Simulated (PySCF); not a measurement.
# GdCl6 (-3): ligand-field states

Wanted: ligand-field states for GdCl6 (-3).

Computed with PySCF 2.14.0 and routines of our own; the level stands in each step. Atoms count from 0.

## Step 1: The starting structure

7 atoms, charge -3, states of the metal's open shell are computed; geometry from: model geometry, bond lengths from ionic radii.

## Step 2: Ligand-field states: state-averaged CASSCF in water

The job: settings as JSON, then the geometry in Å.

```
{"job": {"kind": "lf", "basis": {"metal": "x2c-TZVPall", "ligand": "x2c-SVPall"}, "nevpt": false, "solvent": "water", "roots": {"8": 1, "6": 48, "4": 120, "2": 113}}, "charge": -3, "metal": "Gd", "open_shell": "f7"}
Gd     0.000000     0.000000     0.000000
Cl     0.000000     0.000000     2.648000
Cl     0.000000     0.000000    -2.648000
Cl     2.648000     0.000000     0.000000
Cl    -2.648000     0.000000     0.000000
Cl     0.000000     2.648000     0.000000
Cl    -0.000000    -2.648000     0.000000
```

Level: state-averaged CASSCF of the metal f shell, state-interaction spin-orbit coupling.

Started as:

```console
OMP_NUM_THREADS=1 python lf_run.py task.json out
```

The driver reads the jobs from task.json and runs them one after another.

Output:

```text
basis functions 212, electrons 169, active (7e, 7o)
stage 1: DIIS on the effective Fock matrix, level shift 0.30
cycle   1  E = -14013.4852252866  dE = -1.401e+04  max|g| = 5.726e+00
cycle   2  E = -14001.8291828766  dE =  1.166e+01  max|g| = 6.720e+00
cycle   3  E = -13985.7801188931  dE =  1.605e+01  max|g| = 7.964e+00
cycle   4  E = -14019.2606871718  dE = -3.348e+01  max|g| = 2.872e+00
cycle   5  E = -14031.3991303133  dE = -1.214e+01  max|g| = 1.205e+00
cycle   6  E = -14031.4495267811  dE = -5.040e-02  max|g| = 9.336e-01
cycle   7  E = -14031.3688030162  dE =  8.072e-02  max|g| = 1.068e+00
cycle   8  E = -14032.2319675005  dE = -8.632e-01  max|g| = 4.809e-01
cycle   9  E = -14032.3512801018  dE = -1.193e-01  max|g| = 3.347e-01
cycle  10  E = -14031.9737310983  dE =  3.775e-01  max|g| = 6.653e-01
cycle  11  E = -14032.4057650346  dE = -4.320e-01  max|g| = 1.256e-01
cycle  12  E = -14032.1754457433  dE =  2.303e-01  max|g| = 4.236e-01
cycle  13  E = -14031.5965549770  dE =  5.789e-01  max|g| = 9.121e-01
cycle  14  E = -14030.4218378062  dE =  1.175e+00  max|g| = 1.609e+00
cycle  15  E = -14029.9485829666  dE =  4.733e-01  max|g| = 1.820e+00
stage 2: quasi-Newton rotations from the point of smallest gradient
cycle  17  E = -14032.4433036914  dE = -3.754e-02  max|g| = 1.522e-01
cycle  18  E = -14032.4507301229  dE = -7.426e-03  max|g| = 3.858e-02
cycle  19  E = -14032.4514567332  dE = -7.266e-04  max|g| = 3.032e-03
cycle  20  E = -14032.4514758130  dE = -1.908e-05  max|g| = 8.144e-04
cycle  21  E = -14032.4514767646  dE = -9.517e-07  max|g| = 1.344e-04
cycle  22  E = -14032.4514768272  dE = -6.259e-08  max|g| = 5.582e-05
cycle  23  E = -14032.4514768296  dE = -2.368e-09  max|g| = 7.075e-06
converged average energy = -14032.4514768296

 mult deg   label        CASSCF/cm-1   NEVPT2/cm-1
   8   1   8A1u                0.0
   6   3   6T1u            40054.7
   6   1   6A1u            42775.3
   6   3   6T1u            42788.1
   6   3   6T2u            42789.2
   6   6   6I              42835.0
   6   3   6T2u            48018.3
   6   2   6Eu             48045.0
   6   1   6A1u            64553.2
   6   3   6T1u            64631.8
   6   2   6Eu             64689.3
   6   3   6T2u            64769.6
   4   2   4Eu             65567.3
   4   3   4T2u            65570.7
   6   1   6A2u            65617.8
   4   6   4N              65694.2
   6   3   6T1u            65704.6
   4   1   4N              65720.8
   4   4   4N              65721.7
   4   1   4N              65722.7
   6   3   6T2u            65728.0
   4   3   4T1u            65743.2
   4   2   4Eu             65746.6
   4   4   4N              65747.4
   4   3   4T1u            68509.0
   4   2   4Eu             68510.8
   4   3   4T1u            68568.4
   4   3   4T2u            68571.6
   4   5   4L              69505.8
   4   6   4L              69522.9
   4   3   4L              69585.4
   4   3   4T1u            69585.6
   4   1   4K              71655.3
   4   1   4K              71655.9
   4   4   4K              71656.4
   4   2   4K              71656.7
   4   4   4K              71658.8
   4   3   4T2u            71660.6
   4   3   4T1u            72517.2
   4   3   4T2u            72554.1
   6   3   6T1u            72644.9
   6   3   6T2u            72648.5
   6   3   6T1u            72671.5
   6   2   6Eu             72671.7
   4   1   4A2u            72696.0
   4   1   4A1u            73621.5
   4   3   4T1u            73648.2
   4   2   4Eu             73661.4
   4   3   4T2u            73731.6
   4   5   4H              75352.3
   4   2   4H              75365.2
   4   2   4H              75367.0
   4   2   4H              75368.9
   2   1   2Q              76601.9
   2   1   2Q              76605.1
   2   2   2Q              76605.3
   2   1   2Q              76605.4
   2   1   2Q              76606.3
   2   2   2Eu             76607.1
   2   2   2Q              76608.2

spin-orbit levels / cm-1
      0.00  x8  8A1u 0.98
  38825.52  x2  6T1u 0.82 6Eu 0.08 4T2u 0.05
  38829.79  x4  6T1u 0.82 6T2u 0.06 4T2u 0.03
  38833.44  x2  6T1u 0.82 6T2u 0.09 4Eu 0.04
  39315.25  x2  6T1u 0.88 6T2u 0.08
  39327.16  x4  6T1u 0.88 6Eu 0.05 6T2u 0.05
  39822.77  x4  6T1u 0.93 6T2u 0.03
  42179.44  x2  6T1u 0.41 6T2u 0.37 6A1u 0.16
  42224.43  x4  6I 0.42 6T1u 0.24 6T2u 0.20
  42255.48  x2  6I 0.70 6T2u 0.17 6T1u 0.07
  42535.40  x4  6I 0.40 6T2u 0.28 6T1u 0.23
  42563.02  x4  6I 0.39 6T1u 0.25 6T2u 0.17
  42582.93  x2  6I 0.54 6T2u 0.25 6T1u 0.17
  42732.27  x2  6T1u 0.49 6A1u 0.25 6T2u 0.18
  42734.78  x2  6T1u 0.42 6T2u 0.26 6A1u 0.21
  42734.79  x2  6T1u 0.42 6T2u 0.26 6A1u 0.21
  42743.15  x2  6T2u 0.43 6T1u 0.31 6I 0.23
  42749.16  x2  6T2u 0.47 6I 0.31 6T1u 0.18
  42749.18  x2  6T2u 0.47 6I 0.31 6T1u 0.18
  42777.02  x2  6I 0.97
  42777.04  x2  6I 0.97
```

Run time: 62 s. Hardware: 1 thread of Arm Neoverse V1, shared host; peak memory 0.86 GiB.

In short:

```csv
quantity,value
spin-orbit constant ζ,1543 cm⁻¹
```

Powder susceptibility:

```csv
T (K),χT (cm³ K/mol),μ(eff)
2,7.849,7.92
5,7.849,7.92
10,7.849,7.92
20,7.849,7.92
30,7.849,7.92
50,7.849,7.92
75,7.849,7.92
100,7.849,7.92
150,7.849,7.92
200,7.849,7.92
250,7.849,7.92
300,7.849,7.92
```

## Step 3: Ligand-field states: state-averaged CASSCF (axial bond length × 0.9) in water

The job: settings as JSON, then the geometry in Å.

```
{"job": {"kind": "lf", "basis": {"metal": "x2c-TZVPall", "ligand": "x2c-SVPall"}, "nevpt": false, "solvent": "water", "roots": {"8": 1, "6": 48, "4": 120, "2": 113}, "reuse": true}, "charge": -3, "metal": "Gd", "open_shell": "f7"}
Gd     0.000000     0.000000     0.000000
Cl     0.000000     0.000000     2.383200
Cl     0.000000     0.000000    -2.383200
Cl     2.648000     0.000000     0.000000
Cl    -2.648000     0.000000     0.000000
Cl     0.000000     2.648000     0.000000
Cl    -0.000000    -2.648000     0.000000
```

Level: state-averaged CASSCF of the metal f shell, state-interaction spin-orbit coupling.

Output:

```text
basis functions 212, electrons 169, active (7e, 7o)
start from the orbitals of the previous structure
stage 1: DIIS on the effective Fock matrix, level shift 0.30
cycle   1  E = -14029.8437508698  dE = -1.403e+04  max|g| = 1.803e+01
cycle   2  E = -14032.2014372504  dE = -2.358e+00  max|g| = 4.793e-01
cycle   3  E = -14032.0364443882  dE =  1.650e-01  max|g| = 6.144e-01
cycle   4  E = -14032.3007992786  dE = -2.644e-01  max|g| = 2.380e-01
cycle   5  E = -14032.3678824703  dE = -6.708e-02  max|g| = 1.067e-01
cycle   6  E = -14032.1390705984  dE =  2.288e-01  max|g| = 5.188e-01
cycle   7  E = -14030.5498525152  dE =  1.589e+00  max|g| = 1.690e+00
cycle   8  E = -14026.1267206632  dE =  4.423e+00  max|g| = 3.063e+00
cycle   9  E = -14020.0090491064  dE =  6.118e+00  max|g| = 3.620e+00
cycle  10  E = -14017.2906446780  dE =  2.718e+00  max|g| = 4.180e+00
cycle  11  E = -14016.9106616768  dE =  3.800e-01  max|g| = 4.235e+00
cycle  12  E = -14016.8596449937  dE =  5.102e-02  max|g| = 4.232e+00
cycle  13  E = -14016.8578221364  dE =  1.823e-03  max|g| = 4.244e+00
cycle  14  E = -14017.0945455474  dE = -2.367e-01  max|g| = 4.210e+00
cycle  15  E = -14016.9008484843  dE =  1.937e-01  max|g| = 4.251e+00
stage 2: quasi-Newton rotations from the point of smallest gradient
cycle  17  E = -14032.3949066442  dE = -2.702e-02  max|g| = 1.428e-01
cycle  18  E = -14032.4031174992  dE = -8.211e-03  max|g| = 3.902e-02
cycle  19  E = -14032.4034170986  dE = -2.996e-04  max|g| = 5.874e-03
cycle  20  E = -14032.4034417014  dE = -2.460e-05  max|g| = 9.621e-04
cycle  21  E = -14032.4034428253  dE = -1.124e-06  max|g| = 2.090e-04
cycle  22  E = -14032.4034429033  dE = -7.799e-08  max|g| = 4.029e-05
cycle  23  E = -14032.4034429063  dE = -2.974e-09  max|g| = 8.087e-06
converged average energy = -14032.4034429063

 mult deg   label        CASSCF/cm-1   NEVPT2/cm-1
   8   1   8A1u                0.0
   6   3   6T1u            39907.2
   6   1   6A1u            42617.8
   6   1   6A2u            42629.6
   6   1   6T2u            42631.2
   6   2   6T2u            42635.7
   6   1   6B2u            42636.3
   6   1   6T1u            42639.4
   6   1   6B1u            42679.7
   6   2   6Eu             42693.1
   6   3   6Eu             42696.5
   6   2   6Eu             47827.9
   6   1   6A1u            47829.0
   6   1   6B2u            47886.6
   6   1   6B1u            47920.5
   6   1   6A1u            64264.5
   6   2   6Eu             64328.1
   6   1   6A2u            64437.0
   6   2   6Eu             64446.9
   6   1   6A1u            64462.3
   6   1   6B1u            64477.3
   6   1   6B2u            64618.2
   4   1   4B1u            65316.9
   4   2   4Eu             65330.9
   4   1   4B2u            65333.0
   4   1   4A1u            65347.4
   6   1   6B1u            65394.8
   4   1   4B1u            65414.1
   4   1   4B2u            65414.1
   6   2   6Eu             65445.5
   6   1   6B2u            65452.9
   4   3   4T2u            65473.2
   4   2   4T2u            65475.8
   4   1   4A1u            65479.5
   6   1   6A2u            65482.2
   4   1   4A2u            65494.7
   4   3   4T2u            65494.9
   4   1   4A2u            65507.8
   4   3   4Eu             65515.3
   4   1   4T1u            65516.8
   4   2   4T2u            65518.7
   4   1   4A1u            65520.2
   4   1   4T2u            65520.5
   6   2   6Eu             65715.2
   4   3   4T1u            68243.9
   4   1   4A2u            68258.3
   4   1   4A1u            68261.1
   4   3   4T1u            68324.0
   4   1   4A2u            68325.8
   4   2   4Eu             68346.5
   4   2   4Eu             69243.6
   4   1   4B2u            69246.5
   4   1   4B1u            69247.0
   4   1   4A1u            69252.9
   4   1   4A2u            69263.6
   4   2   4Eu             69267.7
   4   1   4B2u            69271.4
   4   2   4Eu             69290.8
   4   1   4A1u            69342.5
   4   3   4T1u            69355.7

spin-orbit levels / cm-1
      0.00  x2  8A1u 0.98
      0.13  x2  8A1u 0.98
      0.39  x2  8A1u 0.98
      0.76  x2  8A1u 0.98
  38632.55  x2  6T1u 0.82 6Eu 0.05 4B1u 0.03
  38671.90  x2  6T1u 0.82 6A1u 0.04 4Eu 0.03
  38709.11  x2  6T1u 0.82 4Eu 0.04
  38732.22  x2  6T1u 0.82 6Eu 0.07 4A1u 0.03
  39152.08  x2  6T1u 0.88 6Eu 0.04 6A1u 0.04
  39174.60  x2  6T1u 0.88 6Eu 0.06
  39206.74  x2  6T1u 0.88
  39660.92  x2  6T1u 0.93
  39699.45  x2  6T1u 0.93 6Eu 0.03
  42020.08  x2  6T2u 0.26 6A1u 0.16 6A2u 0.14
  42072.11  x2  6Eu 0.17 6T2u 0.16 6B1u 0.13
  42077.98  x2  6Eu 0.37 6T2u 0.14 6T2u 0.12
  42117.89  x2  6Eu 0.30 6Eu 0.28 6B1u 0.10
  42378.46  x2  6Eu 0.32 6T2u 0.15 6A2u 0.13
  42382.93  x2  6T2u 0.21 6Eu 0.18 6T2u 0.17
  42406.98  x2  6Eu 0.32 6T2u 0.18 6T2u 0.15
  42420.71  x2  6Eu 0.24 6Eu 0.20 6A1u 0.17
  42445.82  x2  6Eu 0.22 6B1u 0.15 6T2u 0.15
  42578.05  x2  6T2u 0.24 6A1u 0.24 6A2u 0.21
  42579.26  x2  6A2u 0.25 6A1u 0.23 6T2u 0.19
  42582.88  x2  6T2u 0.24 6T1u 0.21 6A1u 0.17
  42591.83  x2  6T2u 0.23 6B2u 0.20 6B1u 0.16
  42596.59  x2  6T2u 0.29 6T2u 0.28 6Eu 0.20
  42600.58  x2  6B2u 0.30 6Eu 0.24 6T2u 0.16
  42630.05  x2  6Eu 0.50 6B1u 0.23 6Eu 0.23
  42631.32  x2  6Eu 0.43 6Eu 0.35 6B1u 0.16
```

Run time: 49 s. Hardware: 1 thread of Arm Neoverse V1, shared host; peak memory 0.88 GiB.

In short:

```csv
quantity,value
spin-orbit constant ζ,1539 cm⁻¹
```

Powder susceptibility:

```csv
T (K),χT (cm³ K/mol),μ(eff)
2,7.838,7.92
20,7.848,7.92
100,7.849,7.92
300,7.849,7.92
```

## Step 4: Ligand-field states: state-averaged CASSCF (axial bond length × 0.95) in water

Settings changed since step 3:

```diff
@@ -2,4 +2,4 @@
 Gd     0.000000     0.000000     0.000000
-Cl     0.000000     0.000000     2.383200
-Cl     0.000000     0.000000    -2.383200
+Cl     0.000000     0.000000     2.515600
+Cl     0.000000     0.000000    -2.515600
 Cl     2.648000     0.000000     0.000000
```

With the program's defaults for keys left out, this is: state-averaged CASSCF of the metal f shell, state-interaction spin-orbit coupling.

Output:

```text
basis functions 212, electrons 169, active (7e, 7o)
start from the orbitals of the previous structure
stage 1: DIIS on the effective Fock matrix, level shift 0.30
cycle   1  E = -14031.4390675992  dE = -1.403e+04  max|g| = 1.647e+01
cycle   2  E = -14032.3889083537  dE = -9.498e-01  max|g| = 3.555e-01
cycle   3  E = -14032.0176925641  dE =  3.712e-01  max|g| = 6.223e-01
cycle   4  E = -14031.4232455415  dE =  5.944e-01  max|g| = 1.261e+00
cycle   5  E = -14030.4008738557  dE =  1.022e+00  max|g| = 1.749e+00
cycle   6  E = -14026.0489189588  dE =  4.352e+00  max|g| = 3.029e+00
cycle   7  E = -14024.0905445738  dE =  1.958e+00  max|g| = 3.447e+00
cycle   8  E = -14019.5190178606  dE =  4.572e+00  max|g| = 4.290e+00
cycle   9  E = -14018.2299284384  dE =  1.289e+00  max|g| = 4.270e+00
cycle  10  E = -14018.5722894344  dE = -3.424e-01  max|g| = 4.257e+00
cycle  11  E = -14016.1558266002  dE =  2.416e+00  max|g| = 4.833e+00
cycle  12  E = -14015.6266216160  dE =  5.292e-01  max|g| = 4.598e+00
cycle  13  E = -14015.7139358034  dE = -8.731e-02  max|g| = 4.621e+00
cycle  14  E = -14025.6517152742  dE = -9.938e+00  max|g| = 2.810e+00
cycle  15  E = -14029.9959787530  dE = -4.344e+00  max|g| = 1.747e+00
stage 2: quasi-Newton rotations from the point of smallest gradient
cycle  17  E = -14032.4354148989  dE = -4.651e-02  max|g| = 4.168e-02
cycle  18  E = -14032.4363887681  dE = -9.739e-04  max|g| = 4.656e-03
cycle  19  E = -14032.4364230770  dE = -3.431e-05  max|g| = 3.362e-03
cycle  20  E = -14032.4364284911  dE = -5.414e-06  max|g| = 1.204e-03
cycle  21  E = -14032.4364295141  dE = -1.023e-06  max|g| = 1.379e-04
cycle  22  E = -14032.4364295506  dE = -3.652e-08  max|g| = 3.927e-05
cycle  23  E = -14032.4364295537  dE = -3.056e-09  max|g| = 7.250e-06
converged average energy = -14032.4364295537

 mult deg   label        CASSCF/cm-1   NEVPT2/cm-1
   8   1   8A1u                0.0
   6   1   6A2u            39995.4
   6   2   6Eu             39999.2
   6   1   6A1u            42713.5
   6   1   6A2u            42725.5
   6   1   6T2u            42726.5
   6   2   6T2u            42728.7
   6   1   6T1u            42730.4
   6   1   6B2u            42731.3
   6   5   6T2u            42778.5
   6   1   6A1u            42785.1
   6   2   6Eu             47941.8
   6   1   6A1u            47957.4
   6   1   6B2u            47971.0
   6   1   6B1u            48001.5
   6   1   6A1u            64444.2
   6   2   6Eu             64518.5
   6   1   6A2u            64556.8
   6   1   6A1u            64596.5
   6   1   6B1u            64605.8
   6   2   6Eu             64641.6
   6   1   6B2u            64723.6
   4   3   4T2u            65475.4
   4   1   4B2u            65479.3
   4   1   4A1u            65481.2
   6   1   6B1u            65530.1
   4   1   4B1u            65582.1
   4   1   4B2u            65582.1
   6   2   6Eu             65599.3
   4   3   4T2u            65610.6
   6   2   6T2u            65611.1
   4   1   4A1u            65612.0
   4   2   4Eu             65621.8
   4   4   4T1u            65634.9
   4   1   4A2u            65650.6
   4   4   4Eu             65656.7
   4   1   4T2u            65658.4
   4   2   4T1u            65659.0
   4   1   4T1u            65659.6
   6   2   6Eu             65728.1
   4   4   4T1u            68407.4
   4   1   4A1u            68413.1
   4   2   4T2u            68474.9
   4   1   4A2u            68476.2
   4   3   4T2u            68480.2
   4   2   4Eu             69404.5
   4   2   4T2u            69405.7
   4   1   4A1u            69408.5
   4   3   4T1u            69422.3
   4   1   4B2u            69422.9
   4   2   4Eu             69432.3
   4   2   4Eu             69493.9
   4   3   4T1u            69496.4
   4   1   4A1u            69500.0
   4   1   4A2u            71550.9
   4   2   4Eu             71555.7
   4   2   4T2u            71557.2
   4   1   4T1u            71558.5
   4   1   4A2u            71559.0
   4   1   4A1u            71560.1

spin-orbit levels / cm-1
      0.00  x2  8A1u 0.98
      0.04  x2  8A1u 0.98
      0.11  x2  8A1u 0.98
      0.21  x2  8A1u 0.98
  38746.95  x2  6Eu 0.82 6Eu 0.05 4B2u 0.03
  38765.82  x2  6Eu 0.60 6A2u 0.22 4T2u 0.05
  38785.88  x2  6Eu 0.43 6A2u 0.39 4T2u 0.04
  38798.72  x2  6A2u 0.48 6Eu 0.34 6Eu 0.07
  39251.00  x2  6A2u 0.60 6Eu 0.28 6Eu 0.04
  39264.85  x2  6Eu 0.58 6A2u 0.30 6Eu 0.06
  39285.42  x2  6Eu 0.85 6A2u 0.03
  39757.53  x2  6Eu 0.58 6A2u 0.35
  39777.43  x2  6Eu 0.71 6A2u 0.22 6Eu 0.03
  42117.12  x2  6T2u 0.26 6A1u 0.16 6A2u 0.14
  42165.75  x2  6T2u 0.34 6T2u 0.16 6A2u 0.12
  42166.22  x2  6T2u 0.41 6T2u 0.14 6T2u 0.09
  42202.61  x2  6T2u 0.53 6A1u 0.17 6B2u 0.09
  42472.75  x2  6T2u 0.38 6T2u 0.15 6A2u 0.14
  42477.45  x2  6T2u 0.34 6T2u 0.20 6T2u 0.16
  42500.00  x2  6T2u 0.37 6T2u 0.18 6T2u 0.14
  42509.28  x2  6T2u 0.23 6A1u 0.19 6A1u 0.16
  42530.10  x2  6T2u 0.45 6T2u 0.14 6B2u 0.13
  42671.69  x2  6A1u 0.25 6T2u 0.23 6A2u 0.19
  42673.45  x2  6A2u 0.24 6A1u 0.22 6T2u 0.20
  42675.77  x2  6T2u 0.23 6T1u 0.21 6A1u 0.19
  42684.13  x2  6T2u 0.26 6T2u 0.23 6T2u 0.17
  42689.17  x2  6T2u 0.28 6T2u 0.27 6T2u 0.17
  42692.34  x2  6B2u 0.29 6T2u 0.23 6T2u 0.17
  42719.88  x2  6T2u 0.96
  42721.95  x2  6T2u 0.76 6A1u 0.21
```

Wall time 49 s (1 thread of Arm Neoverse V1, shared host); peak memory 0.88 GiB.

From this job:

```csv
quantity,value
spin-orbit constant ζ,1542 cm⁻¹
```

Powder susceptibility:

```csv
T (K),χT (cm³ K/mol),μ(eff)
2,7.848,7.92
20,7.849,7.92
100,7.849,7.92
300,7.849,7.92
```

(Part 1 of 2 ends here.)
